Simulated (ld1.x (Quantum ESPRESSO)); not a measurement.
# A PAW potential for Ce, from input to tests, part 2 of 2

Aim: build the potential from the settings below, then test how well it stands in for the atom: other configurations, scattering, ghost states and the plane-wave cutoff that it needs.

ld1.x (Quantum ESPRESSO) 7.5; PBE, scalar-relativistic. The steps go on from the part before.

### 3 Transferability test

The input, Ce.test.in:

```
 &input
   title='Ce', zed=58., rel=1, dft='PBE', iswitch=2,
   config='[Xe] 4f1 5d1 6s2 6p0'
 /
 &test
   file_pseudo='Ce.UPF', nconf=8,
   configts(1)='4f1 5s2 5p6 5d1 6s2 6p0',
   configts(2)='4f1 5s2 5p6 5d1 6s1 6p0',
   configts(3)='4f1 5s2 5p6 5d1 6s0 6p0',
   configts(4)='4f1 5s2 5p6 5d0 6s0 6p0',
   configts(5)='4f2 5s2 5p6 5d1 6s0 6p0',
   configts(6)='4f2 5s2 5p6 5d0 6s2 6p0',
   configts(7)='4f1 5s2 5p6 5d1 6s1 6p1',
   configts(8)='4f1 5s2 5p6 5d1 6s0 6p2'
 /
```

Run with:

```sh
ld1.x < Ce.test.in > Ce.test.out
```

Ce.test.out, the pseudopotential blocks:

```text
     ---------------------- Testing the pseudopotential ----------------------

     Ce
     scalar relativistic calculation

     atomic number is 58.00   valence charge is 12.00
     dft =SLA  PW   PBX  PBC   lsd =0 sic =0 latt =0  beta=0.20 tr2=1.0E-14
     mesh =1255 r(mesh) = 100.94310 xmin = -7.00 dx = 0.01250

     n l     nl             e AE (Ry)        e PS (Ry)    De AE-PS (Ry)
     4 3     4F   1( 1.00)       -0.39554       -0.39546       -0.00008
     1 0     5S   1( 2.00)       -2.98328       -2.98326       -0.00002
     2 1     5P   1( 6.00)       -1.70700       -1.70698       -0.00002
     3 2     5D   1( 1.00)       -0.22482       -0.22481       -0.00001
     2 0     6S   1( 2.00)       -0.27522       -0.27521       -0.00000
     3 1     6P   1( 0.00)       -0.09909       -0.09909       -0.00000

     eps = 4.8E-16  iter =  6

     Etot =  -17720.920200 Ry,   -8860.460100 Ha, -241105.402098 eV
     Etotps =  -481.606098 Ry,    -240.803049 Ha,   -6552.584776 eV

     Ekin =     138.413816 Ry,      69.206908 Ha,    1883.215911 eV
     Encl =    -264.561951 Ry,    -132.280976 Ha,   -3599.548720 eV
     Ehrt =      62.938689 Ry,      31.469345 Ha,     856.324491 eV
     Ecxc =    -418.396653 Ry,    -209.198326 Ha,   -5692.576458 eV
     (Ecc =     -61.808241 Ry,     -30.904120 Ha,    -840.943956 eV)

     ---------------------- End of pseudopotential test ----------------------

     ---------------------- Testing the pseudopotential ----------------------

     Ce
     scalar relativistic calculation

     atomic number is 58.00   valence charge is 12.00
     dft =SLA  PW   PBX  PBC   lsd =0 sic =0 latt =0  beta=0.20 tr2=1.0E-14
     mesh =1255 r(mesh) = 100.94310 xmin = -7.00 dx = 0.01250

     n l     nl             e AE (Ry)        e PS (Ry)    De AE-PS (Ry)
     4 3     4F   1( 1.00)       -0.82941       -0.82935       -0.00006
     1 0     5S   1( 2.00)       -3.41721       -3.41722        0.00001
     2 1     5P   1( 6.00)       -2.13984       -2.13983       -0.00001
     3 2     5D   1( 1.00)       -0.62936       -0.62934       -0.00002
     2 0     6S   1( 1.00)       -0.62399       -0.62399       -0.00000
     3 1     6P   1( 0.00)       -0.40113       -0.40113       -0.00000

     eps = 8.8E-16  iter =  9

     Etot =  -17720.474066 Ry,   -8860.237033 Ha, -241099.332134 eV
     Etotps =  -481.159876 Ry,    -240.579938 Ha,   -6546.513611 eV
     dEtot_ae =       0.446134 Ry
     dEtot_ps =       0.446222 Ry,   Delta E=      -0.000088 Ry

     Ekin =     137.977549 Ry,      68.988774 Ha,    1877.280187 eV
     Encl =    -259.052367 Ry,    -129.526184 Ha,   -3524.587013 eV
     Ehrt =      58.030122 Ry,      29.015061 Ha,     789.540026 eV
     Ecxc =    -418.115179 Ry,    -209.057589 Ha,   -5688.746812 eV
     (Ecc =     -61.808241 Ry,     -30.904120 Ha,    -840.943956 eV)

     ---------------------- End of pseudopotential test ----------------------

     ---------------------- Testing the pseudopotential ----------------------

     Ce
     scalar relativistic calculation

     atomic number is 58.00   valence charge is 12.00
     dft =SLA  PW   PBX  PBC   lsd =0 sic =0 latt =0  beta=0.20 tr2=1.0E-14
     mesh =1255 r(mesh) = 100.94310 xmin = -7.00 dx = 0.01250

     n l     nl             e AE (Ry)        e PS (Ry)    De AE-PS (Ry)
     4 3     4F   1( 1.00)       -1.33614       -1.33655        0.00041
     1 0     5S   1( 2.00)       -3.92280       -3.92295        0.00015
     2 1     5P   1( 6.00)       -2.64115       -2.64122        0.00007
     3 2     5D   1( 1.00)       -1.09179       -1.09178       -0.00001
     2 0     6S   1( 0.00)       -1.01157       -1.01160        0.00003
     3 1     6P   1( 0.00)       -0.74086       -0.74089        0.00002

     eps = 8.4E-15  iter = 11

     Etot =  -17719.659619 Ry,   -8859.829810 Ha, -241088.251026 eV
     Etotps =  -480.345276 Ry,    -240.172638 Ha,   -6535.430423 eV
     dEtot_ae =       1.260581 Ry
     dEtot_ps =       1.260822 Ry,   Delta E=      -0.000241 Ry

     Ekin =     137.084128 Ry,      68.542064 Ha,    1865.124578 eV
     Encl =    -252.385589 Ry,    -126.192794 Ha,   -3433.880872 eV
     Ehrt =      52.768240 Ry,      26.384120 Ha,     717.948477 eV
     Ecxc =    -417.812055 Ry,    -208.906028 Ha,   -5684.622606 eV
     (Ecc =     -61.808241 Ry,     -30.904120 Ha,    -840.943956 eV)

     ---------------------- End of pseudopotential test ----------------------

     ---------------------- Testing the pseudopotential ----------------------

     Ce
     scalar relativistic calculation

     atomic number is 58.00   valence charge is 12.00
     dft =SLA  PW   PBX  PBC   lsd =0 sic =0 latt =0  beta=0.20 tr2=1.0E-14
     mesh =1255 r(mesh) = 100.94310 xmin = -7.00 dx = 0.01250

     n l     nl             e AE (Ry)        e PS (Ry)    De AE-PS (Ry)
     4 3     4F   1( 1.00)       -2.10539       -2.10692        0.00154
     1 0     5S   1( 2.00)       -4.67952       -4.67988        0.00036
     2 1     5P   1( 6.00)       -3.37517       -3.37539        0.00022
     3 2     5D   1( 0.00)       -1.73911       -1.73914        0.00003
     2 0     6S   1( 0.00)       -1.51986       -1.52002        0.00017
     3 1     6P   1( 0.00)       -1.18253       -1.18263        0.00010

     eps = 3.9E-15  iter = 12

     Etot =  -17718.250004 Ry,   -8859.125002 Ha, -241069.072228 eV
     Etotps =  -478.935576 Ry,    -239.467788 Ha,   -6516.250472 eV
     dEtot_ae =       2.670196 Ry
     dEtot_ps =       2.670522 Ry,   Delta E=      -0.000326 Ry

     Ekin =     135.335399 Ry,      67.667699 Ha,    1841.331901 eV
     Encl =    -242.675874 Ry,    -121.337937 Ha,   -3301.773467 eV
     Ehrt =      45.564610 Ry,      22.782305 Ha,     619.938107 eV
     Ecxc =    -417.159711 Ry,    -208.579856 Ha,   -5675.747013 eV
     (Ecc =     -61.808241 Ry,     -30.904120 Ha,    -840.943956 eV)

     ---------------------- End of pseudopotential test ----------------------

     ---------------------- Testing the pseudopotential ----------------------

     Ce
     scalar relativistic calculation

     atomic number is 58.00   valence charge is 12.00
     dft =SLA  PW   PBX  PBC   lsd =0 sic =0 latt =0  beta=0.20 tr2=1.0E-14
     mesh =1255 r(mesh) = 100.94310 xmin = -7.00 dx = 0.01250

     n l     nl             e AE (Ry)        e PS (Ry)    De AE-PS (Ry)
     4 3     4F   1( 2.00)       -0.33650       -0.32633       -0.01018  !
     1 0     5S   1( 2.00)       -3.04833       -3.05062        0.00230
     2 1     5P   1( 6.00)       -1.82651       -1.82805        0.00154
     3 2     5D   1( 1.00)       -0.45360       -0.45510        0.00149
     2 0     6S   1( 0.00)       -0.52518       -0.52629        0.00110
     3 1     6P   1( 0.00)       -0.33358       -0.33406        0.00048

     eps = 2.4E-15  iter = 17

     Etot =  -17720.470399 Ry,   -8860.235200 Ha, -241099.282244 eV
     Etotps =  -481.145920 Ry,    -240.572960 Ha,   -6546.323731 eV
     dEtot_ae =       0.449801 Ry
     dEtot_ps =       0.460178 Ry,   Delta E=      -0.010377 Ry

     Ekin =     141.312568 Ry,      70.656284 Ha,    1922.655430 eV
     Encl =    -265.025726 Ry,    -132.512863 Ha,   -3605.858697 eV
     Ehrt =      61.636895 Ry,      30.818447 Ha,     838.612674 eV
     Ecxc =    -419.069656 Ry,    -209.534828 Ha,   -5701.733138 eV
     (Ecc =     -61.808241 Ry,     -30.904120 Ha,    -840.943956 eV)

     ---------------------- End of pseudopotential test ----------------------

     ---------------------- Testing the pseudopotential ----------------------

     Ce
     scalar relativistic calculation

     atomic number is 58.00   valence charge is 12.00
     dft =SLA  PW   PBX  PBC   lsd =0 sic =0 latt =0  beta=0.20 tr2=1.0E-14
     mesh =1255 r(mesh) = 100.94310 xmin = -7.00 dx = 0.01250

     n l     nl             e AE (Ry)        e PS (Ry)    De AE-PS (Ry)
     4 3     4F   1( 2.00)       -0.04597       -0.03738       -0.00859  !
     1 0     5S   1( 2.00)       -2.75882       -2.76179        0.00297
     2 1     5P   1( 6.00)       -1.52909       -1.53116        0.00207
     3 2     5D   1( 0.00)       -0.15552       -0.15711        0.00159
     2 0     6S   1( 2.00)       -0.25152       -0.25254        0.00102
     3 1     6P   1( 0.00)       -0.09260       -0.09291        0.00031

     eps = 9.4E-15  iter = 26

     Etot =  -17720.943238 Ry,   -8860.471619 Ha, -241105.715550 eV
     Etotps =  -481.619538 Ry,    -240.809769 Ha,   -6552.767633 eV
     dEtot_ae =      -0.023038 Ry
     dEtot_ps =      -0.013440 Ry,   Delta E=      -0.009599 Ry

     Ekin =     141.621640 Ry,      70.810820 Ha,    1926.860573 eV
     Encl =    -269.106610 Ry,    -134.553305 Ha,   -3661.381948 eV
     Ehrt =      65.006916 Ry,      32.503458 Ha,     884.464144 eV
     Ecxc =    -419.141484 Ry,    -209.570742 Ha,   -5702.710401 eV
     (Ecc =     -61.808241 Ry,     -30.904120 Ha,    -840.943956 eV)

     ---------------------- End of pseudopotential test ----------------------

     ---------------------- Testing the pseudopotential ----------------------

     Ce
     scalar relativistic calculation

     atomic number is 58.00   valence charge is 12.00
     dft =SLA  PW   PBX  PBC   lsd =0 sic =0 latt =0  beta=0.20 tr2=1.0E-14
     mesh =1255 r(mesh) = 100.94310 xmin = -7.00 dx = 0.01250

     n l     nl             e AE (Ry)        e PS (Ry)    De AE-PS (Ry)
     4 3     4F   1( 1.00)       -0.47843       -0.47832       -0.00010
     1 0     5S   1( 2.00)       -3.06684       -3.06683       -0.00001
     2 1     5P   1( 6.00)       -1.78934       -1.78932       -0.00002
     3 2     5D   1( 1.00)       -0.29073       -0.29072       -0.00002
     2 0     6S   1( 1.00)       -0.32100       -0.32100       -0.00000
     3 1     6P   1( 1.00)       -0.13708       -0.13708       -0.00000

     eps = 2.8E-15  iter =  8

     Etot =  -17720.740145 Ry,   -8860.370073 Ha, -241102.952329 eV
     Etotps =  -481.426029 Ry,    -240.713014 Ha,   -6550.134811 eV
     dEtot_ae =       0.180055 Ry
     dEtot_ps =       0.180069 Ry,   Delta E=      -0.000014 Ry

     Ekin =     138.253806 Ry,      69.126903 Ha,    1881.038862 eV
     Encl =    -263.375476 Ry,    -131.687738 Ha,   -3583.405903 eV
     Ehrt =      62.018908 Ry,      31.009454 Ha,     843.810226 eV
     Ecxc =    -418.323267 Ry,    -209.161633 Ha,   -5691.577996 eV
     (Ecc =     -61.808241 Ry,     -30.904120 Ha,    -840.943956 eV)

     ---------------------- End of pseudopotential test ----------------------

     ---------------------- Testing the pseudopotential ----------------------

     Ce
     scalar relativistic calculation

     atomic number is 58.00   valence charge is 12.00
     dft =SLA  PW   PBX  PBC   lsd =0 sic =0 latt =0  beta=0.20 tr2=1.0E-14
     mesh =1255 r(mesh) = 100.94310 xmin = -7.00 dx = 0.01250

     n l     nl             e AE (Ry)        e PS (Ry)    De AE-PS (Ry)
     4 3     4F   1( 1.00)       -0.55568       -0.55565       -0.00003
     1 0     5S   1( 2.00)       -3.14465       -3.14466        0.00001
     2 1     5P   1( 6.00)       -1.86559       -1.86557       -0.00002
     3 2     5D   1( 1.00)       -0.35042       -0.35039       -0.00003
     2 0     6S   1( 0.00)       -0.35993       -0.35992       -0.00000
     3 1     6P   1( 2.00)       -0.16929       -0.16929       -0.00000

     eps = 7.8E-15  iter = 11

     Etot =  -17720.552859 Ry,   -8860.276430 Ha, -241100.404175 eV
     Etotps =  -481.238728 Ry,    -240.619364 Ha,   -6547.586447 eV
     dEtot_ae =       0.367341 Ry
     dEtot_ps =       0.367370 Ry,   Delta E=      -0.000030 Ry

     Ekin =     138.071623 Ry,      69.035811 Ha,    1878.560128 eV
     Encl =    -262.227821 Ry,    -131.113911 Ha,   -3567.791264 eV
     Ehrt =      61.185289 Ry,      30.592644 Ha,     832.468262 eV
     Ecxc =    -418.267818 Ry,    -209.133909 Ha,   -5690.823574 eV
     (Ecc =     -61.808241 Ry,     -30.904120 Ha,    -840.943956 eV)

     ---------------------- End of pseudopotential test ----------------------
```

Energies count from the reference configuration 4f1 5s2 5p6 5d1 6s2 6p0; the error is all-electron less pseudo.

| valence configuration | charge | ΔE all-electron (eV) | error AE − PS (meV) |
| --- | --- | --- | --- |
| 4f1 5s2 5p6 5d1 6s1 6p0 | +1 | 6.070 | -1.2 |
| 4f1 5s2 5p6 5d1 6s0 6p0 | +2 | 17.151 | -3.3 |
| 4f1 5s2 5p6 5d0 6s0 6p0 | +3 | 36.330 | -4.4 |
| 4f2 5s2 5p6 5d1 6s0 6p0 | +1 | 6.120 | -141 |
| 4f2 5s2 5p6 5d0 6s2 6p0 | 0 | -0.313 | -131 |
| 4f1 5s2 5p6 5d1 6s1 6p1 | 0 | 2.450 | -0.2 |
| 4f1 5s2 5p6 5d1 6s0 6p2 | 0 | 4.998 | -0.4 |

### 4 Does it scatter like the atom?

Taken from the files of the generation run. The phase is arctan(r·u′/u) with u = r·R, unwrapped, with energies in Ry. A pole is an energy at which the radial function vanishes at the test radius. The pseudo phase is shifted by a multiple of π to meet the all-electron one at the reference energy. Levels narrower than the energy grid can be missing from the poles. Left out: s, d, where the overlap operator is not positive , so their phases aren't trusted. The last column is the largest difference on the grid between −1 and +1 Ry.

| channel | radius (bohr) | reference (Ry) | poles AE | poles PS | window around the reference with phases within 0.05 rad (Ry) | largest difference near zero (rad) |
| --- | --- | --- | --- | --- | --- | --- |
| p | 2.61 | -0.10 | -1.14 | -1.14 | the whole range | 0.000 |
| f | 2.61 | -0.40 | -0.29, 4.46 | -0.29, 4.44 | the whole range | 0.000 |

Phases (rad) along the scan:

```
E (Ry)    p AE    p PS    f AE    f PS
 -5.00   1.367   1.366   1.407   1.407
 -4.48   1.347   1.347   1.399   1.399
 -3.96   1.320   1.320   1.389   1.389
 -3.44   1.277   1.276   1.377   1.377
 -2.92   1.194   1.194   1.363   1.363
 -2.40   0.938   0.938   1.343   1.343
 -1.88  -0.766  -0.766   1.317   1.317
 -1.36  -1.492  -1.492   1.274   1.274
 -0.84  -1.641  -1.641   1.166   1.166
 -0.32  -1.720  -1.720  -1.500  -1.500
  0.20  -1.788  -1.788  -1.852  -1.852
  0.72  -1.869  -1.870  -1.994  -1.994
  1.24  -1.994  -1.995  -2.239  -2.240
  1.76  -2.246  -2.252  -2.922  -2.925
  2.28  -2.903  -2.933  -3.971  -3.974
  2.80  -3.858  -3.893  -4.388  -4.390
  3.32  -4.283  -4.304  -4.553  -4.554
  3.84  -4.456  -4.473  -4.642  -4.644
  4.36  -4.548  -4.563  -4.703  -4.704
  4.88  -4.605  -4.620  -4.752  -4.753
```

### 5 Cutoff and ghost test in a Bessel basis

A separate test, outside the generator: the pseudo-atom's Hamiltonian at the reference potential is diagonalised in spherical Bessel functions j_l(qr) that vanish at 20 bohr, with q² up to the cutoff.

No cutoffs are read. The overlap operator is not positive in s, d (lowest eigenvalue -0.374), so the test is not defined there. Ghost test: ghost state, bound below the all-electron valence or empty levels of the same l: p at -830.6 eV (s, d not tested).

### 6 Summary of results

The summary covers parts 1 to 2.

```
                                                quantity                                  value
                                                 cutoffs                         not determined
                                            bound ghosts                        p at -830.62 eV
                            largest test error (AE − PS)  -141 meV, for 4f2 5s2 5p6 5d1 6s0 6p0
largest phase difference near zero energy, channels read                              0.000 rad
         lowest eigenvalue of the overlap (Bessel basis)                             -0.374 (s)
               density cutoff estimated by the generator                                 632 Ry
```

What this shows: It has a bound ghost (p), a state that the atom doesn't have, and that rules the file out. The overlap operator is not positive definite in s, d, so a plane-wave run would break down once the basis is large enough. The worst unpolarised test, 4f2 5s2 5p6 5d1 6s0 6p0, is off by 141 meV on 6.1 eV; by total energies transferability rates as poor. No cutoffs are read. Near zero energy the phases of the channels with partial waves that could be evaluated agree within 0.001 rad.

The calculation behind this took 4.3 s on one thread (processor not recorded).
